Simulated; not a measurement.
# interstitial Li in W: molecular dynamics

Purpose: to see whether the interstitial stays in its void or moves on. The start is relaxed first. Runs: 130 steps of 1 fs under a Nosé-Hoover thermostat at 900 K; 220 steps of 1 fs under a Nosé-Hoover thermostat at 1260 K. The host cell (bcc) has 16 atoms; the extra atom is the last.

Method: DFT LDA, plane waves, PAW, scalar-relativistic, no spin polarisation.

### Step 1. The system as given

The cell holds 17 atoms (LiW16): a = 6.320 Å, b = 6.320 Å, c = 6.320 Å, α = 90.00°, β = 90.00°, γ = 90.00°.

The coordinates stand in the first input below.

### Step 2. Relaxing the start

input.yaml reads:

```yaml
accuracy: low
crystal:
  lattice:
    - [6.32, 0.0, 0.0]
    - [0.0, 6.32, 0.0]
    - [0.0, 0.0, 6.32]
  atoms:
    - { symbol: W, position: [0.0, 0.0, 0.0] }
    - { symbol: W, position: [0.5, 0.0, 0.0] }
    - { symbol: W, position: [0.0, 0.5, 0.0] }
    - { symbol: W, position: [0.0, 0.0, 0.5] }
    - { symbol: W, position: [0.25, 0.25, 0.25] }
    - { symbol: W, position: [0.5, 0.5, 0.0] }
    - { symbol: W, position: [0.5, 0.0, 0.5] }
    - { symbol: W, position: [0.75, 0.25, 0.25] }
    - { symbol: W, position: [0.0, 0.5, 0.5] }
    - { symbol: W, position: [0.25, 0.75, 0.25] }
    - { symbol: W, position: [0.25, 0.25, 0.75] }
    - { symbol: W, position: [0.5, 0.5, 0.5] }
    - { symbol: W, position: [0.75, 0.75, 0.25] }
    - { symbol: W, position: [0.75, 0.25, 0.75] }
    - { symbol: W, position: [0.25, 0.75, 0.75] }
    - { symbol: W, position: [0.75, 0.75, 0.75] }
    - { symbol: Li, position: [0.1217296, 0.7458773, 0.4991177] }
basis:
  ecutwfc: 420.0
kpoints:
  mp_grid: { grid: [2, 2, 2] }
hamiltonian:
  xc: lda
scf:
  occupations: { method: fermi_dirac, width: 0.05 }
  lower_state_search: "off"
relax:
  f_tol: 0.08
  max_steps: 25
  adjacent_minimum: "off"
```

Launch:

```sh
$ dft run input.yaml --threads 2 --pin off --max-ram 5120MiB --backend cpu --events-out ev --progress --plain --runs-dir out
```

The log of the run:

```text
Warning: RAYON_NUM_THREADS=2 ignored (pool sized by the plan → 2); use --threads N
Engine: dft, aarch64-unknown-linux-gnu
Pseudopotentials: kind: paw
Pseudopotential: W, paw, valence charge 14, recommended cutoff 420 eV (normal), W.paw
Pseudopotential: Li, paw, valence charge 3, recommended cutoff 420 eV (normal), Li.paw
Functional definition: SPW92
  exchange = slater_x
  correlation = pw_c
Crystal: 17 atoms, lattice volume = 252.436 Å³
Basis set: ecut = 420 eV, 4945 PW (Γ)
Bands: 137, of which v1, the nominal top of the filled ones, is band 114 counted from 1 (113 counted from 0)
Symmetry: 1 space group operations
Space group: P1 (ITA 1), of the structure as read, at distance tolerance 6.3e-5 Å
k-points: 8
Non-local potential: W, projectors of the file, l = 0: 3, l = 1: 2, l = 2: 2, l = 3: 1
Non-local potential: Li, projectors of the file, l = 0: 3, l = 1: 2, l = 2: 1
PAW form: soft (Blöchl's): semilocal exchange-correlation on the pseudo side does not see the compensation charge
PAW frozen core: W, regenerated for the run's functional, and the local potential with it (the file was generated under x = pbe(κ = 0.804, μ = 0.2195149727645171), c = pbe(β = 0.06672455060314922))
PAW one-centre angular grid: W, 590 points (default); XC on 64 Gauss nodes
PAW one-centre angular grid: Li, 110 points (default); XC on 64 Gauss nodes
Initial density: superposition of atomic densities (neutral atoms: chi_scale 0, normalization atom), corrected by the library's trained network
Initial wavefunctions: pseudopotential atomic-orbital guess
Functional: x = slater, c = lda
SCF iter   1: F=—  HF=-162268.911747 eV  |F-HF|=—  |Δ(HF+E_count)|=         —  Δρ=1.49e-2  dr2=1.33e0  ethr=1.77e-3  ⟨swp⟩=5.4  Hψ=4010  notcnv=0  defer=9
preconditioner: auto → Resta (q_TF=auto, 2.680 Å⁻¹)  ε∞=20.6  [insulator: Δε(μ)=0.146 eV  Ē_g=5.197 eV  σ=0.050 eV  W_gap=0.51  n_scr=80 (ndim 8)  ℏωp=23.0 eV  f_vac=0.000  D(μ)=5.72/eV (n_scr^D=32)  ε∞_Penn≈20.6]
SCF iter   2: F=—  HF=-162268.753393 eV  |F-HF|=—  |Δ(HF+E_count)|=   1.58e-1  Δρ=7.94e-3  dr2=3.52e-1  ethr=5.86e-4  ⟨swp⟩=2.0  Hψ=1308  notcnv=0  defer=24
SCF iter   3: F=—  HF=-162268.694746 eV  |F-HF|=—  |Δ(HF+E_count)|=   5.86e-2  Δρ=1.10e-3  dr2=3.82e-3  ethr=1.55e-4  ⟨swp⟩=2.1  Hψ=1570  notcnv=0  defer=62
SCF iter   4: F=—  HF=-162268.693667 eV  |F-HF|=—  |Δ(HF+E_count)|=   1.08e-3  Δρ=1.28e-4  dr2=2.81e-5  ethr=1.68e-6  ⟨swp⟩=2.0  Hψ=1827  notcnv=0  defer=67
iter 5 did not close the SCF: its close was put off for the readings that it lacked (scf_convergence_deferred on its scf_iter line)
SCF iter   5: F=-162268.693661 eV  HF=-162268.693662 eV  |F-HF|=9.09e-7  |Δ(HF+E_count)|=   5.14e-6  Δρ=2.72e-5  dr2=1.75e-6  ethr=1.24e-8  ⟨swp⟩=2.1  Hψ=1824  notcnv=0  defer=67
SCF iter   6: F=-162268.693661 eV  HF=-162268.693661 eV  |F-HF|=2.81e-8  |Δ(HF+E_count)|=   4.70e-7  Δρ=4.43e-6  dr2=5.01e-8  ethr=7.72e-10  ⟨swp⟩=1.0  Hψ=2939  notcnv=0
SCF 1 converged in 6 iterations: F = -162268.693661 eV  dr2 = 5.01e-8
relax step   1: F+E_penalty+E_count = -162268.69366118 eV  Δ(F+E_penalty+E_count) = +0.000e0 eV  max|allowed force component| = 8.426e0 eV/Å  Δτ_max = 0.0000 Å  (6 SCF iters, dr2 threshold 1.00e-4 eV, accepted)
Initial density: handed on by an earlier stage of this run
Initial wavefunctions: those handed on with the density
iter 1 solved again at ethr=8.98e-4 eV; its pass at ethr=3.10e-3 eV (dr2=2.04e0 eV) is discarded
SCF iter   1: F=—  HF=-162272.389926 eV  |F-HF|=—  |Δ(HF+E_count)|=         —  Δρ=1.76e-2  dr2=2.02e0  ethr=8.98e-4  ⟨swp⟩=1.0  Hψ=4170  notcnv=0  defer=19
preconditioner: auto → Kerker (q_TF=auto, 2.680 Å⁻¹)  [metal: Δε(μ)=0.103 eV  Ē_g=5.229 eV  σ=0.050 eV  W_gap=0.47  n_scr=80 (ndim 8)  ℏωp=23.0 eV  f_vac=0.000  D(μ)=7.85/eV (n_scr^D=56)]
SCF iter   2: F=—  HF=-162272.207135 eV  |F-HF|=—  |Δ(HF+E_count)|=   1.83e-1  Δρ=1.02e-2  dr2=7.60e-1  ethr=8.89e-4  ⟨swp⟩=1.2  Hψ=1024  notcnv=0  defer=19
SCF iter   3: F=—  HF=-162272.090277 eV  |F-HF|=—  |Δ(HF+E_count)|=   1.17e-1  Δρ=1.34e-3  dr2=1.34e-2  ethr=3.35e-4  ⟨swp⟩=2.6  Hψ=1516  notcnv=0  defer=44
SCF iter   4: F=—  HF=-162272.087207 eV  |F-HF|=—  |Δ(HF+E_count)|=   3.07e-3  Δρ=3.11e-4  dr2=2.13e-4  ethr=5.89e-6  ⟨swp⟩=2.0  Hψ=1908  notcnv=0  defer=74
iter 5 did not close the SCF: its close was put off for the readings that it lacked (scf_convergence_deferred on its scf_iter line)
SCF iter   5: F=-162272.087151 eV  HF=-162272.087162 eV  |F-HF|=1.07e-5  |Δ(HF+E_count)|=   4.52e-5  Δρ=5.23e-5  dr2=1.40e-5  ethr=9.38e-8  ⟨swp⟩=2.1  Hψ=1812  notcnv=0  defer=74
SCF iter   6: F=-162272.087159 eV  HF=-162272.087159 eV  |F-HF|=1.15e-7  |Δ(HF+E_count)|=   2.95e-6  Δρ=7.39e-6  dr2=1.67e-7  ethr=6.19e-9  ⟨swp⟩=1.8  Hψ=2944  notcnv=0
SCF 2 converged in 6 iterations: F = -162272.087159 eV  dr2 = 1.67e-7
relax step   2: F+E_penalty+E_count = -162272.08715863 eV  Δ(F+E_penalty+E_count) = -3.393e0 eV  max|allowed force component| = 2.968e0 eV/Å  Δτ_max = 0.1591 Å  (6 SCF iters, dr2 threshold 1.00e-4 eV, accepted)
iter 1 solved again at ethr=4.66e-4 eV; its pass at ethr=3.10e-3 eV (dr2=1.06e0 eV) is discarded
SCF iter   1: F=—  HF=-162272.685169 eV  |F-HF|=—  |Δ(HF+E_count)|=         —  Δρ=1.70e-2  dr2=1.07e0  ethr=4.66e-4  ⟨swp⟩=1.0  Hψ=3850  notcnv=0  defer=49
preconditioner: auto → Kerker (q_TF=auto, 2.680 Å⁻¹)  [metal: Δε(μ)=0.026 eV  Ē_g=5.225 eV  σ=0.050 eV  W_gap=0.13  n_scr=80 (ndim 8)  ℏωp=23.0 eV  f_vac=0.000  D(μ)=9.53/eV (n_scr^D=80)]
SCF iter   2: F=—  HF=-162272.535135 eV  |F-HF|=—  |Δ(HF+E_count)|=   1.50e-1  Δρ=9.70e-3  dr2=3.60e-1  ethr=4.66e-4  ⟨swp⟩=2.0  Hψ=1042  notcnv=0  defer=49
SCF iter   3: F=—  HF=-162272.451574 eV  |F-HF|=—  |Δ(HF+E_count)|=   8.36e-2  Δρ=1.06e-3  dr2=3.50e-3  ethr=1.59e-4  ⟨swp⟩=2.1  Hψ=1501  notcnv=0  defer=71
SCF iter   4: F=—  HF=-162272.450404 eV  |F-HF|=—  |Δ(HF+E_count)|=   1.17e-3  Δρ=1.83e-4  dr2=7.35e-5  ethr=1.54e-6  ⟨swp⟩=2.1  Hψ=1881  notcnv=0  defer=83
iter 5 did not close the SCF: its close was put off for the readings that it lacked (scf_convergence_deferred on its scf_iter line)
SCF iter   5: F=-162272.450386 eV  HF=-162272.450388 eV  |F-HF|=1.55e-6  |Δ(HF+E_count)|=   1.67e-5  Δρ=3.10e-5  dr2=2.71e-6  ethr=3.24e-8  ⟨swp⟩=2.0  Hψ=1797  notcnv=0  defer=83
SCF iter   6: F=-162272.450387 eV  HF=-162272.450387 eV  |F-HF|=4.93e-8  |Δ(HF+E_count)|=   6.63e-7  Δρ=5.19e-6  dr2=7.79e-8  ethr=1.19e-9  ⟨swp⟩=1.0  Hψ=2935  notcnv=0
SCF 3 converged in 6 iterations: F = -162272.450387 eV  dr2 = 7.79e-8
relax step   3: F+E_penalty+E_count = -162272.45038699 eV  Δ(F+E_penalty+E_count) = -3.632e-1 eV  max|allowed force component| = 1.395e0 eV/Å  Δτ_max = 0.1429 Å  (6 SCF iters, dr2 threshold 1.00e-4 eV, accepted)
[...]
preconditioner: auto → Kerker (q_TF=auto, 2.680 Å⁻¹)  [metal: Δε(μ)=0.009 eV  Ē_g=5.235 eV  σ=0.050 eV  W_gap=0.05  n_scr=80 (ndim 8)  ℏωp=23.0 eV  f_vac=0.000  D(μ)=12.00/eV (n_scr^D=92)]
relax step   4: F+E_penalty+E_count = -162272.37816010 eV  Δ(F+E_penalty+E_count) = +7.223e-2 eV  max|allowed force component| = 1.418e0 eV/Å  Δτ_max = 0.2000 Å  (6 SCF iters, dr2 threshold 1.00e-4 eV, rejected (line search))
preconditioner: auto → Kerker (q_TF=auto, 2.680 Å⁻¹)  [metal: Δε(μ)=0.024 eV  Ē_g=5.234 eV  σ=0.050 eV  W_gap=0.12  n_scr=80 (ndim 8)  ℏωp=23.0 eV  f_vac=0.000  D(μ)=8.88/eV (n_scr^D=80)]
relax step   5: F+E_penalty+E_count = -162272.78487382 eV  Δ(F+E_penalty+E_count) = -3.345e-1 eV  max|allowed force component| = 3.490e-1 eV/Å  Δτ_max = 0.0995 Å  (7 SCF iters, accepted)
preconditioner: auto → Kerker (q_TF=auto, 2.680 Å⁻¹)  [metal: Δε(μ)=0.042 eV  Ē_g=5.231 eV  σ=0.050 eV  W_gap=0.20  n_scr=80 (ndim 8)  ℏωp=23.0 eV  f_vac=0.000  D(μ)=7.59/eV (n_scr^D=56)]
relax step   6: F+E_penalty+E_count = -162272.80153336 eV  Δ(F+E_penalty+E_count) = -1.666e-2 eV  max|allowed force component| = 2.353e-1 eV/Å  Δτ_max = 0.1000 Å  (6 SCF iters, dr2 threshold 7.62e-6 eV, accepted)
preconditioner: auto → Kerker (q_TF=auto, 2.680 Å⁻¹)  [metal: Δε(μ)=0.089 eV  Ē_g=5.234 eV  σ=0.050 eV  W_gap=0.37  n_scr=80 (ndim 8)  ℏωp=23.0 eV  f_vac=0.000  D(μ)=6.47/eV (n_scr^D=32)]
relax step   7: F+E_penalty+E_count = -162272.80890296 eV  Δ(F+E_penalty+E_count) = -7.370e-3 eV  max|allowed force component| = 5.914e-1 eV/Å  Δτ_max = 0.1500 Å  (7 SCF iters, accepted)
preconditioner: auto → Kerker (q_TF=auto, 2.680 Å⁻¹)  [metal: Δε(μ)=0.106 eV  Ē_g=5.233 eV  σ=0.050 eV  W_gap=0.48  n_scr=80 (ndim 8)  ℏωp=23.0 eV  f_vac=0.000  D(μ)=7.28/eV (n_scr^D=56)]
relax step   8: F+E_penalty+E_count = -162272.82266407 eV  Δ(F+E_penalty+E_count) = -1.376e-2 eV  max|allowed force component| = 3.251e-1 eV/Å  Δτ_max = 0.0252 Å  (6 SCF iters, dr2 threshold 1.00e-4 eV, accepted)
preconditioner: auto → Kerker (q_TF=auto, 2.680 Å⁻¹)  [metal: Δε(μ)=0.076 eV  Ē_g=5.236 eV  σ=0.050 eV  W_gap=0.35  n_scr=80 (ndim 8)  ℏωp=23.0 eV  f_vac=0.000  D(μ)=7.43/eV (n_scr^D=56)]
relax step   9: F+E_penalty+E_count = -162272.86229741 eV  Δ(F+E_penalty+E_count) = -3.963e-2 eV  max|allowed force component| = 3.045e-1 eV/Å  Δτ_max = 0.1454 Å  (6 SCF iters, dr2 threshold 3.19e-5 eV, accepted)
preconditioner: auto → Kerker (q_TF=auto, 2.680 Å⁻¹)  [metal: Δε(μ)=0.015 eV  Ē_g=5.233 eV  σ=0.050 eV  W_gap=0.07  n_scr=80 (ndim 8)  ℏωp=23.0 eV  f_vac=0.000  D(μ)=9.03/eV (n_scr^D=80)]
relax step  10: F+E_penalty+E_count = -162272.91031744 eV  Δ(F+E_penalty+E_count) = -4.802e-2 eV  max|allowed force component| = 1.510e-1 eV/Å  Δτ_max = 0.2000 Å  (6 SCF iters, dr2 threshold 2.80e-5 eV, accepted)
preconditioner: auto → Kerker (q_TF=auto, 2.680 Å⁻¹)  [metal: Δε(μ)=0.020 eV  Ē_g=5.239 eV  σ=0.050 eV  W_gap=0.10  n_scr=80 (ndim 8)  ℏωp=23.0 eV  f_vac=0.000  D(μ)=10.46/eV (n_scr^D=80)]
relax step  11: F+E_penalty+E_count = -162272.91415242 eV  Δ(F+E_penalty+E_count) = -3.835e-3 eV  max|allowed force component| = 3.555e-1 eV/Å  Δτ_max = 0.2000 Å  (7 SCF iters, accepted)
preconditioner: auto → Kerker (q_TF=auto, 2.680 Å⁻¹)  [metal: Δε(μ)=0.003 eV  Ē_g=5.233 eV  σ=0.050 eV  W_gap=0.02  n_scr=80 (ndim 8)  ℏωp=23.0 eV  f_vac=0.000  D(μ)=10.43/eV (n_scr^D=80)]
relax step  12: F+E_penalty+E_count = -162272.92855738 eV  Δ(F+E_penalty+E_count) = -1.440e-2 eV  max|allowed force component| = 7.708e-2 eV/Å  Δτ_max = 0.0228 Å  (6 SCF iters, dr2 threshold 3.11e-5 eV, accepted)
preconditioner: auto → Kerker (q_TF=auto, 2.680 Å⁻¹)  [metal: Δε(μ)=0.010 eV  Ē_g=5.233 eV  σ=0.050 eV  W_gap=0.05  n_scr=80 (ndim 8)  ℏωp=23.0 eV  f_vac=0.000  D(μ)=10.53/eV (n_scr^D=80)]
relax step  13: F+E_penalty+E_count = -162272.92855738 eV  Δ(F+E_penalty+E_count) = -2.474e-9 eV  max|allowed force component| = 7.708e-2 eV/Å  Δτ_max = 0.0000 Å  (6 SCF iters, accepted)
Free energy (F): -162272.928557 eV
Harris-Foulkes:  -162272.928557 eV  (|F-HF|=0.00e0)
[...]
Internal energy: -162272.846830 eV  (E = F + TS)
E sigma→0 (E₀):  -162272.887694 eV
Entropy (-TS):   -0.081727 eV (-4.807 meV/atom)
Fermi energy:    22.400224 eV
--- Per-component energies (eV) ---
  E_band       = -1319.300977
  E_kinetic    = 7271.070238
  E_local      = -9752.403158  (includes V_loc(G=0)·N_el)
  E_nonlocal   = 82.266519
  E_hartree    = 3516.331162
  E_xc         = -4263.692249
  E_vxc        = -3852.961681  (∫ρ·V_xc dr)
  E_paw        = -132978.284028  (= ΣΔE_a)
  E_vpaw       = -2099.934275  (= ΣTr[D̂ρ^β])
  E_aug_tail   = -0.000945  (compensation charges beyond the density's cutoff)
  E_ewald      = -26152.664817
  E_core_change = 4.530447  (= ΣΔE_core)
  E_smearing   = -0.081727  (= −TS)
  E_closure    = -0.000000  (closes the sum)
  Σ components = -162272.928557   (vs F -162272.928557, Δ=0.00e0)
--- Forces (eV/Å), atoms counted from 1 ---
  atom   1  W     -0.01001311    -0.00609704    -0.02730269
  atom   2  W     -0.00780224    -0.05867261     0.00653486
  atom   3  W      0.04069082     0.04977432    -0.06725035
  atom   4  W     -0.04118837    -0.05485007     0.06130631
  atom   5  W     -0.02448147    -0.03377221     0.02158084
  atom   6  W      0.00799833    -0.02918834     0.03063521
  atom   7  W      0.03611438    -0.00099787     0.00958066
  atom   8  W      0.04948651     0.04313000    -0.00278352
  atom   9  W     -0.06987957    -0.03761876     0.07708310
  atom  10  W      0.04668795     0.05679554    -0.03288872
  atom  11  W     -0.00086250    -0.03329724    -0.05612462
  atom  12  W     -0.02062804    -0.00125746     0.00749166
  atom  13  W      0.00445163     0.00776259    -0.01423199
  atom  14  W      0.01461077     0.02987535    -0.03407746
  atom  15  W      0.04238848     0.04089212     0.00911303
  atom  16  W     -0.06637060     0.00997212    -0.00759992
  atom  17  Li    -0.00120429     0.01755053     0.01893375
  max |Σ_I F_I| component: 1.34e-6 eV/Å
--- Relaxed structure (13 steps of the walk, 12 accepted, 0 SCFs on fresh bases) ---
  F+E_penalty+E_count = -162272.92855738 eV   max|allowed force component| = 7.708e-2 eV/Å
  atoms:
    - { symbol: W, position: [-0.0016919383088147446, 0.009733718685006363, 0.004868552893602837] }
    - { symbol: W, position: [0.511300227942377, 0.016838430578226374, -0.0046812398522467664] }
    - { symbol: W, position: [0.0015174138269083229, 0.5078192954111032, 0.013339364457569333] }
    - { symbol: W, position: [-0.0005075185308010406, 0.0054059458058083746, 0.5054608849399113] }
    - { symbol: W, position: [0.24677117172051127, 0.26302890783917543, 0.2581626300600275] }
    - { symbol: W, position: [0.5044458777420724, 0.5037957949277774, 0.0026497088906229363] }
    - { symbol: W, position: [0.49830551633108316, 0.005668504956617575, 0.5046035204971532] }
    - { symbol: W, position: [0.7439476065376662, 0.25170880218334435, 0.253306611549847] }
    - { symbol: W, position: [-0.04622836922911685, 0.45549833190180533, 0.5428126180862541] }
    - { symbol: W, position: [0.2924283204316005, 0.7947299966851398, 0.2026775362842048] }
    - { symbol: W, position: [0.24927205286009751, 0.2559845433630822, 0.7588470534155313] }
    - { symbol: W, position: [0.4949196298945572, 0.5069810557419947, 0.5043059176017646] }
    - { symbol: W, position: [0.7555300963641013, 0.7532500067598106, 0.2579688699691954] }
    - { symbol: W, position: [0.7377401415895456, 0.244900103023143, 0.7652134191184623] }
    - { symbol: W, position: [0.2502113224956638, 0.7567041493380227, 0.7570040645523383] }
    - { symbol: W, position: [0.7507855416891221, 0.7548234943995324, 0.7565366409697217] }
    - { symbol: Li, position: [0.13298250664342592, 0.6590062184004094, 0.4160415465660393] }
```

Run time: 85 s. Hardware: 2 threads of Arm Neoverse V1, shared host; peak memory 0.72 GiB.

The steps of the relaxation:

```
step  energy from step 1 (eV/cell)  largest force component (eV/Å)
   1                        0.0000                          8.4262
   2                       -3.3935                          2.9679
   3                       -3.7567                          1.3947
  4x                       -3.6845                          1.4175
   5                       -4.0912                          0.3490
   6                       -4.1079                          0.2353
   7                       -4.1152                          0.5914
   8                       -4.1290                          0.3251
   9                       -4.1686                          0.3045
  10                       -4.2167                          0.1510
  11                       -4.2205                          0.3555
  12                       -4.2349                          0.0771
  13                       -4.2349                          0.0771
```

Step 1 is the start. Step 13 solves the same geometry again. 1 step was tried and not accepted (marked x).

The atom that moved most is Li17, by 0.76 Å.

### Step 3. Run 1

130 steps of 1 fs under a Nosé-Hoover thermostat at 900 K, from the relaxed start.

input.yaml reads:

```yaml
accuracy: low
crystal:
  lattice:
    - [6.32, 0.0, 0.0]
    - [0.0, 6.32, 0.0]
    - [0.0, 0.0, 6.32]
  atoms:
    - { symbol: W, position: [-0.00169194, 0.00973372, 0.00486855] }
    - { symbol: W, position: [0.51130023, 0.01683843, -0.00468124] }
    - { symbol: W, position: [0.00151741, 0.5078193, 0.01333936] }
    - { symbol: W, position: [-0.00050752, 0.00540595, 0.50546088] }
    - { symbol: W, position: [0.24677117, 0.26302891, 0.25816263] }
    - { symbol: W, position: [0.50444588, 0.50379579, 0.00264971] }
    - { symbol: W, position: [0.49830552, 0.0056685, 0.50460352] }
    - { symbol: W, position: [0.74394761, 0.2517088, 0.25330661] }
    - { symbol: W, position: [-0.04622837, 0.45549833, 0.54281262] }
    - { symbol: W, position: [0.29242832, 0.79473, 0.20267754] }
    - { symbol: W, position: [0.24927205, 0.25598454, 0.75884705] }
    - { symbol: W, position: [0.49491963, 0.50698106, 0.50430592] }
    - { symbol: W, position: [0.7555301, 0.75325001, 0.25796887] }
    - { symbol: W, position: [0.73774014, 0.2449001, 0.76521342] }
    - { symbol: W, position: [0.25021132, 0.75670415, 0.75700406] }
    - { symbol: W, position: [0.75078554, 0.75482349, 0.75653664] }
    - { symbol: Li, position: [0.13298251, 0.65900622, 0.41604155] }
basis:
  ecutwfc: 420.0
kpoints:
  mp_grid: { grid: [2, 2, 2] }
hamiltonian:
  xc: lda
scf:
  occupations: { method: fermi_dirac, width: 0.05 }
  lower_state_search: "off"
md:
  timestep: 1
  n_steps: 130
  ensemble: nvt_nose_hoover
  temperature: 900.0
  initial_velocities: maxwell_boltzmann
  seed: 767470
  nose_hoover: { tau: 100.0, chain_length: 1 }
```

Launch:

```sh
$ dft run input.yaml --threads 2 --pin off --max-ram 5120MiB --backend cpu --events-out ev --progress --plain --runs-dir out
```

The log of the run, cut to the lines that bear on the results:

```text
Warning: md: disabling space-group detection — thermal motion breaks the input geometry's symmetry, so no spatial operation reduces the k-mesh or symmetrises the density; time reversal is kept, so that k and −k are solved as one point where they differ and the mesh holds both, and exact [...]
Warning: RAYON_NUM_THREADS=2 ignored (pool sized by the plan → 2); use --threads N
[...]
[... 3 set-up lines as earlier in the session ...]
[...]
md step    20: t =    20.00 fs  T =   539.3 K  F+E_penalty+E_count = -162272.17633748 eV  E_kin = 1.115283 eV  conserved = -162271.06657544 eV  (6 SCF iters)
[...]
md step    30: t =    30.00 fs  T =   415.2 K  F+E_penalty+E_count = -162271.90867006 eV  E_kin = 0.858615 eV  conserved = -162271.06657510 eV  (6 SCF iters)
[...]
md step    40: t =    40.00 fs  T =   296.2 K  F+E_penalty+E_count = -162271.64514214 eV  E_kin = 0.612568 eV  conserved = -162271.06616454 eV  (6 SCF iters)
md step    41: t =    41.00 fs  T =   283.4 K  F+E_penalty+E_count = -162271.61672471 eV  E_kin = 0.586028 eV  conserved = -162271.06604432 eV  (3 SCF iters)
```

### Step 4. The log goes on: dynamics from the start

Output, continued, cut to the lines that bear on the results:

```text
md step    42: t =    42.00 fs  T =   274.8 K  F+E_penalty+E_count = -162271.59729378 eV  E_kin = 0.568394 eV  conserved = -162271.06601930 eV  (3 SCF iters)
[...]
md step    61: t =    61.00 fs  T =   297.7 K  F+E_penalty+E_count = -162271.59971254 eV  E_kin = 0.615751 eV  conserved = -162271.06699533 eV  (3 SCF iters)
[...]
  atom   4  W      0.27269995     0.65641520    -0.84581076
  atom   5  W     -0.96496021    -1.58503871    -0.57672888
  atom   6  W     -0.26571637    -0.72642710    -0.11857561
  atom   7  W     -1.62415105    -0.89198791    -2.16900424
  atom   8  W      1.39012448    -0.21730201    -0.05308527
[...]
--- MD trajectory: 130 steps, t = 0.0 → 130.0 fs ---
  final state: T = 802.4 K   F+E_penalty+E_count = -162271.91429571 eV   E_kin = 1.659522 eV
  conserved energy: peak-to-peak 1.366e-3 eV (8.036e-5 eV/atom) over 130.0 fs
```

Wall time 11 min (2 threads of Arm Neoverse V1, shared host); peak memory 0.89 GiB.

[end of part 1 of 3]
